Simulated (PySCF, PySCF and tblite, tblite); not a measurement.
# C₇H₁₃BO₂: conformers and averaged spectra

Which conformers does C₇H₁₃BO₂ (`OB(O)[C@]12CC[C@H](CC1)C2`) populate, and what do their averaged NMR parameters look like?

Computed with tblite 0.8.0 (tight binding) and PySCF 2.14.0 (DFT, with response routines of our own); each step states its level. Atoms count from 0 throughout.

## 1. The starting structure

23 atoms, charge 0, multiplicity 1; geometry from: UFF geometry.

Bonds of the start (Å): B1–C3 1.60, B1–O2 1.47, C3–C4 1.55, C3–C8 1.55, C3–C9 1.50, C4–C5 1.55, C4–H12 1.11, C4–H13 1.10, C5–C6 1.54, C5–H14 1.11, C5–H15 1.11, C6–C7 1.54, C6–C9 1.50, C6–H16 1.11, C7–C8 1.53, C7–H17 1.12, C7–H18 1.12, C8–H19 1.12, C8–H20 1.10, C9–H21 1.12, C9–H22 1.11, O0–B1 1.47, O0–H10 0.99, O2–H11 0.99.

## 2. GFN2-xTB relaxation, conformer 1

Job settings and geometry (Å):

```
{"job": {"xc": "GFN2-xTB", "basis": "xTB", "kind": "relax"}, "charge": 0, "multiplicity": 1}
O      3.064900    -0.387700    -0.504800
B      2.068700     0.369200     0.265700
O      2.537000     1.381200     1.221700
C      0.508100     0.049800     0.103900
C     -0.433400     0.967300     0.921000
C     -1.781200     0.792900     0.184300
C     -1.430000    -0.199100    -0.938500
C     -1.202400    -1.584800    -0.301700
C      0.141200    -1.426900     0.422600
C     -0.024700     0.206700    -1.290700
H      3.169200     0.140500    -1.336200
H      2.553100     2.217700     0.689700
H     -0.111600     2.032900     0.859500
H     -0.497800     0.671400     1.980600
H     -2.568700     0.412000     0.868100
H     -2.116900     1.761000    -0.236200
H     -2.146300    -0.194100    -1.780300
H     -1.131000    -2.368700    -1.101400
H     -2.026400    -1.865300     0.400600
H      0.042200    -1.607200     1.519900
H      0.881200    -2.124800     0.002700
H      0.040500     1.259200    -1.668400
H      0.459400    -0.476200    -2.018100
```

Started as:

```console
$ OMP_NUM_THREADS=1 python ens_run.py task.json out
```

This one command runs the whole study; its stages follow in the order run.

Log:

```text
step      E/eV     max force
  0    -844.50299    2.793
  1    -844.86558    1.643
  2    -844.98506    0.635
  3    -845.00824    0.572
  4    -845.03377    0.329
  5    -845.04409    0.305
  6    -845.07033    0.595
  7    -845.10494    0.848
  8    -845.15388    1.069
  9    -845.21887    0.886
 10    -845.32155    0.817
 11    -845.37206    1.347
 12    -845.08914    4.091
 13    -845.46777    0.730
 14    -845.52106    0.712
 15    -845.53476    2.731
 16    -845.68216    0.647
 17    -845.72722    0.590
 18    -845.78132    1.268
 19    -845.82012    0.462
 20    -845.85514    0.463
 21    -845.89154    0.430
 22    -845.91507    0.320
 23    -845.93646    0.428
 24    -845.96005    0.416
 25    -845.97375    0.275
 26    -845.98256    0.217
 27    -845.98788    0.166
 28    -845.99131    0.142
 29    -845.99359    0.113
 30    -845.99556    0.088
 31    -845.99755    0.095
 32    -845.99964    0.109
 33    -846.00193    0.135
 34    -846.00470    0.199
 35    -846.00807    0.197
 36    -846.01190    0.159
 37    -846.01592    0.122
 38    -846.01973    0.105
 39    -846.02303    0.112
 40    -846.02601    0.127
 41    -846.02902    0.123
 42    -846.03206    0.113
 43    -846.03482    0.096
 44    -846.03680    0.076
 45    -846.03805    0.097
 46    -846.03898    0.082
 47    -846.03983    0.086
 48    -846.04058    0.054
 49    -846.04113    0.076
 50    -846.04151    0.052
 51    -846.04179    0.038
 52    -846.04179    0.038
 53    -846.04190    0.030
 54    -846.04216    0.048
 55    -846.04239    0.050
 56    -846.04259    0.037
 57    -846.04277    0.035
 58    -846.04293    0.028
 59    -846.04309    0.033
 60    -846.04325    0.030
 61    -846.04340    0.028
 62    -846.04353    0.025
 63    -846.04364    0.026
 64    -846.04373    0.022
 65    -846.04381    0.019
 66    -846.04386    0.019
 67    -846.04391    0.020
 68    -846.04396    0.015
 69    -846.04401    0.017
 70    -846.04405    0.015
 71    -846.04410    0.016
 72    -846.04414    0.015
 73    -846.04418    0.014
 74    -846.04422    0.016
 75    -846.04427    0.018
 76    -846.04431    0.017
 77    -846.04437    0.016
 78    -846.04443    0.019
 79    -846.04450    0.019
 80    -846.04456    0.017
 81    -846.04461    0.015
 82    -846.04466    0.013
 83    -846.04469    0.013
 84    -846.04473    0.014
 85    -846.04477    0.015
 86    -846.04482    0.016
 87    -846.04487    0.018
 88    -846.04492    0.015
 89    -846.04497    0.016
 90    -846.04503    0.018
 91    -846.04510    0.019
 92    -846.04516    0.020
 93    -846.04520    0.013
 94    -846.04523    0.013
 95    -846.04525    0.010
 96    -846.04527    0.009
 97    -846.04528    0.008
 98    -846.04529    0.011
 99    -846.04531    0.012
100    -846.04534    0.012
101    -846.04537    0.014
102    -846.04542    0.016
103    -846.04548    0.020
104    -846.04555    0.023
105    -846.04562    0.022
106    -846.04568    0.018
107    -846.04575    0.017
108    -846.04582    0.022
109    -846.04590    0.022
110    -846.04597    0.018
111    -846.04603    0.017
112    -846.04608    0.020
113    -846.04613    0.020
114    -846.04619    0.020
115    -846.04627    0.022
116    -846.04636    0.028
117    -846.04645    0.029
118    -846.04655    0.021
119    -846.04664    0.020
120    -846.04667    0.018
121    -846.04673    0.014
122    -846.04679    0.016
123    -846.04687    0.020
124    -846.04693    0.018
125    -846.04699    0.015
126    -846.04704    0.022
127    -846.04709    0.046
128    -846.04720    0.032
129    -846.04730    0.024
130    -846.04753    0.023
131    -846.04763    0.030
132    -846.04779    0.062
133    -846.04794    0.042
134    -846.04813    0.035
135    -846.04822    0.023
136    -846.04831    0.043
137    -846.04842    0.030
138    -846.04854    0.017
139    -846.04859    0.014
140    -846.04866    0.014
141    -846.04871    0.018
142    -846.04875    0.016
143    -846.04879    0.018
144    -846.04881    0.013
145    -846.04885    0.010
146    -846.04887    0.009
147    -846.04889    0.010
148    -846.04890    0.010
149    -846.04892    0.009
150    -846.04895    0.014
151    -846.04901    0.021
152    -846.04907    0.020
153    -846.04912    0.015
154    -846.04915    0.011
155    -846.04918    0.012
156    -846.04920    0.013
157    -846.04922    0.013
158    -846.04924    0.011
159    -846.04927    0.010
160    -846.04928    0.008
161    -846.04930    0.008
162    -846.04931    0.007
163    -846.04932    0.008
164    -846.04933    0.009
165    -846.04934    0.010
166    -846.04935    0.010
167    -846.04937    0.010
168    -846.04939    0.008
169    -846.04940    0.008
170    -846.04941    0.008
171    -846.04942    0.007
172    -846.04942    0.005
173    -846.04943    0.004
174    -846.04943    0.006
175    -846.04943    0.003
```

Gain 1.546 eV; displacement 0.42 Å root mean square.

GFN2-xTB relaxation, conformer 2:

Job settings and geometry (Å):

```
{"job": {"xc": "GFN2-xTB", "basis": "xTB", "kind": "relax"}, "charge": 0, "multiplicity": 1}
O      2.749200    -1.500600     0.407500
B      1.980500    -0.608600    -0.485200
O      2.621100    -0.100400    -1.687300
C      0.471100    -0.218700    -0.121000
C      0.327500     0.565900     1.210300
C     -1.058400     1.224400     1.046900
C     -1.517700     0.729200    -0.334300
C     -1.862100    -0.764200    -0.214500
C     -0.484000    -1.435900    -0.068300
C     -0.223500     0.685200    -1.098500
H      3.182700    -0.891100     1.049200
H      3.029700     0.751900    -1.410300
H      1.110000     1.352700     1.298400
H      0.376100    -0.092800     2.094700
H     -1.751800     0.928500     1.863900
H     -0.962900     2.334700     1.058000
H     -2.314400     1.349500    -0.790100
H     -2.371600    -1.121900    -1.148700
H     -2.526400    -0.978500     0.658400
H     -0.402700    -1.997600     0.890600
H     -0.309000    -2.118200    -0.918000
H      0.259800     1.692100    -1.188400
H     -0.328000     0.241600    -2.103100
```

Log:

```text
step      E/eV     max force
  0    -844.52494    2.658
  1    -844.84668    1.571
  2    -844.95362    0.658
  3    -844.97525    0.574
  4    -845.00347    0.341
  5    -845.01469    0.326
  6    -845.04202    0.539
  7    -845.07205    0.677
  8    -845.11119    0.619
  9    -845.15296    0.630
 10    -845.20582    0.746
 11    -845.27798    1.024
 12    -845.21283    2.235
 13    -845.41897    1.128
 14    -845.49495    0.837
 15    -845.57364    1.378
 16    -845.64075    0.771
 17    -845.68798    0.651
 18    -845.78599    1.324
 19    -845.82591    0.375
 20    -845.85316    0.341
 21    -845.89778    0.567
 22    -845.91617    0.524
 23    -845.93880    0.304
 24    -845.95190    0.280
 25    -845.96150    0.214
 26    -845.96884    0.227
 27    -845.97464    0.149
 28    -845.97825    0.129
 29    -845.98043    0.093
 30    -845.98256    0.098
 31    -845.98492    0.104
 32    -845.98688    0.124
 33    -845.98860    0.130
 34    -845.99066    0.129
 35    -845.99350    0.123
 36    -845.99667    0.120
 37    -845.99966    0.123
 38    -846.00276    0.146
 39    -846.00677    0.186
 40    -846.01183    0.172
 41    -846.01643    0.121
 42    -846.01916    0.111
 43    -846.02072    0.102
 44    -846.02214    0.115
 45    -846.02343    0.097
 46    -846.02431    0.058
 47    -846.02484    0.042
 48    -846.02520    0.040
 49    -846.02546    0.039
 50    -846.02546    0.039
 51    -846.02557    0.023
 52    -846.02567    0.020
 53    -846.02575    0.018
 54    -846.02589    0.028
 55    -846.02605    0.032
 56    -846.02621    0.025
 57    -846.02633    0.022
 58    -846.02641    0.020
 59    -846.02650    0.019
 60    -846.02660    0.025
 61    -846.02669    0.025
 62    -846.02677    0.020
 63    -846.02683    0.015
 64    -846.02688    0.017
 65    -846.02694    0.020
 66    -846.02700    0.020
 67    -846.02707    0.022
 68    -846.02715    0.025
 69    -846.02725    0.025
 70    -846.02736    0.021
 71    -846.02749    0.025
 72    -846.02764    0.026
 73    -846.02777    0.026
 74    -846.02789    0.028
 75    -846.02799    0.027
 76    -846.02809    0.021
 77    -846.02817    0.019
 78    -846.02823    0.016
 79    -846.02828    0.012
 80    -846.02831    0.012
 81    -846.02833    0.009
 82    -846.02835    0.006
 83    -846.02835    0.005
 84    -846.02836    0.005
 85    -846.02836    0.005
 86    -846.02837    0.005
 87    -846.02837    0.005
 88    -846.02838    0.006
 89    -846.02839    0.004
 90    -846.02839    0.005
 91    -846.02839    0.004
 92    -846.02840    0.006
 93    -846.02840    0.005
 94    -846.02840    0.003
```

Gain 1.503 eV; displacement 0.33 Å root mean square.

## 3. GFN2-xTB relaxation, conformer 3

Job settings and geometry (Å):

```
{"job": {"xc": "GFN2-xTB", "basis": "xTB", "kind": "relax"}, "charge": 0, "multiplicity": 1}
O      2.382800    -2.081200    -0.104800
B      1.949500    -0.718000    -0.462100
O      2.892600     0.159400    -1.147500
C      0.488800    -0.188600    -0.067000
C      0.495000     1.048700     0.859300
C     -0.912500     1.637100     0.625500
C     -1.532400     0.658100    -0.381700
C     -1.828300    -0.661600     0.356000
C     -0.428900    -1.265000     0.573200
C     -0.346200     0.277200    -1.225600
H      2.775000    -1.993300     0.794600
H      2.706200    -0.003000    -2.110600
H      1.263800     1.786000     0.540300
H      0.669600     0.787200     1.916800
H     -1.490800     1.703400     1.577200
H     -0.841700     2.654900     0.192500
H     -2.394500     1.073000    -0.938900
H     -2.446100    -1.338100    -0.297300
H     -2.370300    -0.499300     1.318500
H     -0.213500    -1.414900     1.658400
H     -0.354100    -2.229400     0.043600
H      0.099200     1.156400    -1.759900
H     -0.568000    -0.521900    -1.950400
```

Log:

```text
step      E/eV     max force
  0    -844.62749    2.790
  1    -844.98300    1.656
  2    -845.10167    0.697
  3    -845.12827    0.635
  4    -845.16003    0.360
  5    -845.17078    0.372
  6    -845.18983    0.482
  7    -845.21043    0.628
  8    -845.23405    0.534
  9    -845.25520    0.516
 10    -845.28106    0.611
 11    -845.32279    0.685
 12    -845.37748    0.895
 13    -845.40972    1.414
 14    -845.31227    3.080
 15    -845.52675    0.839
 16    -845.56389    0.506
 17    -845.61381    0.518
 18    -845.66376    1.074
 19    -845.70819    0.733
 20    -845.78017    0.719
 21    -845.81354    0.650
 22    -845.83507    0.624
 23    -845.86201    0.450
 24    -845.89215    0.268
 25    -845.90536    0.407
 26    -845.91799    0.351
 27    -845.92370    0.434
 28    -845.92971    0.245
 29    -845.93546    0.183
 30    -845.93966    0.220
 31    -845.94251    0.171
 32    -845.94434    0.096
 33    -845.94526    0.058
 34    -845.94558    0.053
 35    -845.94581    0.043
 36    -845.94607    0.034
 37    -845.94607    0.034
 38    -845.94618    0.032
 39    -845.94638    0.028
 40    -845.94648    0.029
 41    -845.94666    0.027
 42    -845.94677    0.035
 43    -845.94687    0.034
 44    -845.94694    0.025
 45    -845.94702    0.014
 46    -845.94706    0.020
 47    -845.94709    0.019
 48    -845.94711    0.013
 49    -845.94713    0.012
 50    -845.94715    0.012
 51    -845.94717    0.010
 52    -845.94718    0.008
 53    -845.94718    0.007
 54    -845.94719    0.009
 55    -845.94720    0.009
 56    -845.94721    0.008
 57    -845.94721    0.007
 58    -845.94722    0.006
 59    -845.94723    0.007
 60    -845.94724    0.005
 61    -845.94724    0.005
 62    -845.94725    0.006
 63    -845.94725    0.007
 64    -845.94726    0.006
 65    -845.94726    0.005
 66    -845.94727    0.004
 67    -845.94727    0.004
 68    -845.94727    0.004
 69    -845.94728    0.004
```

Gain 1.320 eV; displacement 0.25 Å root mean square.

## 4. Shieldings, conformer 1: PBE0/6-31G*

Job settings and geometry (Å):

```
{"job": {"xc": "PBE0", "basis": "6-31G*", "kind": "nmr", "pop": true}, "charge": 0, "multiplicity": 1}
O      2.950766    -0.429137    -0.175554
B      2.017832     0.511904     0.112155
O      2.334581     1.792340     0.426401
C      0.475448     0.103679     0.037836
C     -0.480627     0.934964     0.914975
C     -1.862625     0.722886     0.266416
C     -1.553976    -0.210759    -0.906597
C     -1.219387    -1.594560    -0.344439
C      0.162867    -1.381703     0.303478
C     -0.179519     0.286138    -1.346140
H      3.870069    -0.158916    -0.153301
H      3.264092     2.025841     0.438694
H     -0.186901     1.983512     0.893023
H     -0.452916     0.601524     1.951536
H     -2.580779     0.280469     0.956397
H     -2.278327     1.665676    -0.091393
H     -2.328237    -0.223065    -1.673771
H     -1.168773    -2.333298    -1.145320
H     -1.966822    -1.929469     0.374367
H      0.158850    -1.597887     1.371028
H      0.921971    -2.008631    -0.162306
H     -0.181770     1.324010    -1.673517
H      0.279430    -0.338533    -2.110090
```

Log:

```text
coarse grid: 18920 points
cycle   1  E = -449.3543525531  dE =  1.595e+00  |g| = 9.188e-01  |ddm| = 4.315e+00
cycle   2  E = -449.2549245814  dE =  9.943e-02  |g| = 1.179e+00  |ddm| = 1.794e+00
cycle   3  E = -449.5303004508  dE = -2.754e-01  |g| = 5.992e-02  |ddm| = 1.033e+00
cycle   4  E = -449.5310166237  dE = -7.162e-04  |g| = 1.852e-02  |ddm| = 7.393e-02
cycle   5  E = -449.5310943982  dE = -7.777e-05  |g| = 6.003e-03  |ddm| = 2.502e-02
cycle   6  E = -449.5311028216  dE = -8.423e-06  |g| = 1.464e-03  |ddm| = 7.927e-03
final grid: 181920 points
cycle   7  E = -449.4450086000  dE = -6.467e-05  |g| = 1.146e-02  |ddm| = 4.256e-02
cycle   8  E = -449.4449809755  dE =  2.762e-05  |g| = 1.595e-02  |ddm| = 2.984e-02
cycle   9  E = -449.4450420616  dE = -6.109e-05  |g| = 6.922e-04  |ddm| = 1.742e-02
cycle  10  E = -449.4450421620  dE = -1.004e-07  |g| = 2.365e-04  |ddm| = 8.447e-04
cycle  11  E = -449.4450421734  dE = -1.147e-08  |g| = 7.308e-05  |ddm| = 2.406e-04
cycle  12  E = -449.4450421746  dE = -1.130e-09  |g| = 1.724e-05  |ddm| = 8.837e-05
cycle  13  E = -449.4450421746  dE = -6.207e-11  |g| = 4.436e-06  |ddm| = 1.853e-05
converged SCF energy = -449.4450421746

GIAO shielding tensors (ppm)
atom      isotropic    diamagn.    paramagn.     s11        s22        s33       span
  0 O      229.693     383.947    -154.254    148.582    263.389    277.108    128.525
  1 B       85.653     200.523    -114.870     65.863     88.633    102.463     36.601
  2 O      229.608     384.005    -154.397    148.597    263.257    276.971    128.374
  3 C      160.376     239.184     -78.808    145.669    158.258    177.203     31.534
  4 C      163.222     246.696     -83.473    150.018    156.955    182.694     32.675
  5 C      165.238     246.656     -81.419    153.430    159.800    182.483     29.054
  6 C      156.137     243.274     -87.137    144.165    145.716    178.530     34.366
  7 C      165.256     246.683     -81.428    153.456    159.814    182.498     29.043
  8 C      163.157     246.714     -83.557    149.982    156.799    182.691     32.709
  9 C      155.177     248.344     -93.167    139.813    159.998    165.719     25.905
 10 H       29.501      26.882       2.619     24.252     24.382     39.867     15.615
 11 H       29.498      26.898       2.600     24.247     24.383     39.864     15.617
 12 H       30.246      31.502      -1.256     24.118     29.648     36.972     12.854
 13 H       31.075      31.423      -0.349     26.894     28.846     37.484     10.590
 14 H       31.117      30.754       0.364     27.185     28.131     38.036     10.850
 15 H       30.722      30.541       0.181     25.693     27.983     38.491     12.798
 16 H       30.044      30.091      -0.047     26.031     26.740     37.360     11.330
 17 H       30.719      30.535       0.185     25.691     27.980     38.488     12.797
 18 H       31.118      30.739       0.378     27.185     28.130     38.037     10.852
 19 H       31.073      31.401      -0.328     26.890     28.845     37.483     10.593
 20 H       30.245      31.496      -1.251     24.125     29.642     36.969     12.844
 21 H       31.010      31.642      -0.632     26.915     28.241     37.873     10.958
 22 H       31.008      31.657      -0.649     26.915     28.242     37.866     10.951
```

Run time: 36 s. Hardware: 1 thread of Arm Neoverse V2, shared host; peak memory 0.83 GiB.

In short: HOMO -7.58 eV, LUMO 1.69 eV; dipole 2.93 D.

Orbitals, density, ELF and potential are computed afterwards from the orbital file.

Frontier orbitals at PBE0/6-31G*, with the share of their density that lies nearest to each atom:

```csv
orbital,energy (eV),lies on
HOMO,-7.58,"C3 13 %; C4, C6, C8 about 9 % each; 4 H atoms about 9 % each"
LUMO,1.69,"H10, H11 about 33 % each; O0, O2 about 10 % each"
```

ELF in a plane through or near 10 of the atoms.

Ten even steps from ' ' (0.00) to '@' (1.00):
```
                                                        
                                                        
                                                        
                      ::##**..    ----..                
              ..::    ==@@@@**  --%%##==                
            ..++##++  ::@@@@%%..++%%%%==..              
        ++%%**%%@@%%..  %%@@##**++==**==::              
      ..%%@@@@++++##..  ==**==%%::%%++**--              
        **@@%%##%%**::--**%%##++++==**==::              
              ----==--@@::::++  --++--..                
              ----::==@@::::++  --**--..                
        **@@%%##%%**::--**%%**++++==**==::              
      ..%%@@@@++++##..  ==**==%%--##==**--              
        ++##**%%@@%%..  %%@@******==**==::              
            ..++##++  --@@@@##..++%%%%==..              
              ..::    ==@@@@++  --%%%%==                
                      ..##**..    ----..                
                                                        
                                                        
                                                        
```
The map spans 12.6 Å across and 9.5 Å up, centred on the molecule. Atoms in the plane (x, y in Å): O0 (-2.7, -1.2), B1 (-2.1, 0.0), O2 (-2.7, 1.2), C3 (-0.5, 0.0), C5 (1.6, 1.2), C7 (1.6, -1.2), H10 (-3.7, -1.2), H11 (-3.7, 1.2), H12 (-0.4, 2.1), H20 (-0.4, -2.1).

On the surface of density 0.002 e/bohr³ the electrostatic potential runs from -1.28 V near O0 to 2.88 V near H11.

(Continued in part 2 of 3.)
